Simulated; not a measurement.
**SiH₂BrNCl radical: an energy map over angle H5–N1–Si2 and dihedral H5–N1–Si2–Cl3**

How does the energy of BrClH₂NSi, SMILES N[Si](Cl)Br, spin multiplicity 2 change over two coordinates at once? A grid of runs gives the map.

Method: UKS PBE-D4/def2-SVP; program: unnamed code.

### Step 1. Where the work starts

6 atoms, charge 0, spin multiplicity 2.

Atoms are counted from 1 here; the program's logs count them from 0.

Bond lengths: N1–Si2 1.739 Å, N1–H5 1.025 Å, N1–H6 1.024 Å, Si2–Cl3 2.099 Å, Si2–Br4 2.266 Å. Angles: Si2–N1–H5 119.2°, Si2–N1–H6 119.1°, H5–N1–H6 111.9°, N1–Si2–Cl3 105.4°, N1–Si2–Br4 106.6°, Cl3–Si2–Br4 112.3°.

Geometry (Å):

```xyz
6
BrClH2NSi
N    -0.3507    0.6774    0.5230
Si    0.6452   -0.2594   -0.5510
Cl    1.3762   -1.8476    0.6096
Br   -0.7038   -0.9703   -2.2275
H    -0.0019    0.9007    1.4609
H    -0.9228    1.4351    0.1386
```

This geometry comes from a loose relaxation at PBE in a small basis, which is not shown.

### Step 3. Plan of the scan

- angle H5–N1–Si2: 9 values from 74.3 to 164.3 °
- dihedral H5–N1–Si2–Cl3: 9 values from −180 to 140 °, periodic

Nothing else is relaxed (all other coordinates rigid). Energies count from the relaxed molecule at the same level. Points are written as (first, second).

(The set-up runs are not shown.)

### Step 4. Point (108.0°, 140°)

File input.yaml:

```yaml
crystal:
  periodic: [false, false, false]
  atoms:
    - { symbol: "N", position_ang: [-0.348325, 0.681055, 0.518192] }
    - { symbol: Si, position_ang: [0.644622, -0.257983, -0.555205] }
    - { symbol: Cl, position_ang: [-0.682861, -1.528444, -1.56793] }
    - { symbol: Br, position_ang: [1.660652, 1.211186, -1.950128] }
    - { symbol: H, position_ang: [0.150579, 0.777546, 1.407869] }
    - { symbol: H, position_ang: [-0.914141, 1.447085, 0.141204] }
magnetization:
  spin_polarized: true
  initial_magnetization: 1
basis:
  gaussian: { orbitals: def2-SVP }
hamiltonian:
  xc: pbe
  dispersion: d4
output:
  forces: true
```

Command:

```console
> dft run input.yaml --threads 1 --pin off --max-ram 2560MiB --backend cpu --events-out ev --progress --plain --runs-dir out
```

Further runs follow: all other points of the grid.

**Question.** What will these runs give? Wanted: lowest point; highest computed point; largest force on an atom.

**Answer**, as computed:

| quantity | value |
| --- | --- |
| lowest point | (119.3°, 60°), 1.3 kJ/mol |
| highest computed point | (74.3°, 140°), 151 kJ/mol above the lowest |
| largest force on an atom (eV/Å) | 0.12 at (119.3°, 60°) to 3.92 at (74.3°, −180°); 0.12 at the lowest point |
| time for the whole task | 11 min on 1 thread, shared host |

What this shows: The lowest computed point is at (119.3°, 60°), 1.3 kJ/mol from the relaxed molecule at the same level. There is a further well near (119.3°, −140°) (5 kJ/mol above the lowest at that grid point). The highest computed point, (74.3°, 140°), lies 151 kJ/mol above the lowest. On the interpolated surface the easiest way out of the lowest well to the well at (119.3°, −140°) passes a barrier of about 20 kJ/mol. Round the minimum the two coordinates are nearly uncoupled.

Hardware for the timed run behind this: one thread of Arm Neoverse V2. The machine was shared, and the program was a development build.
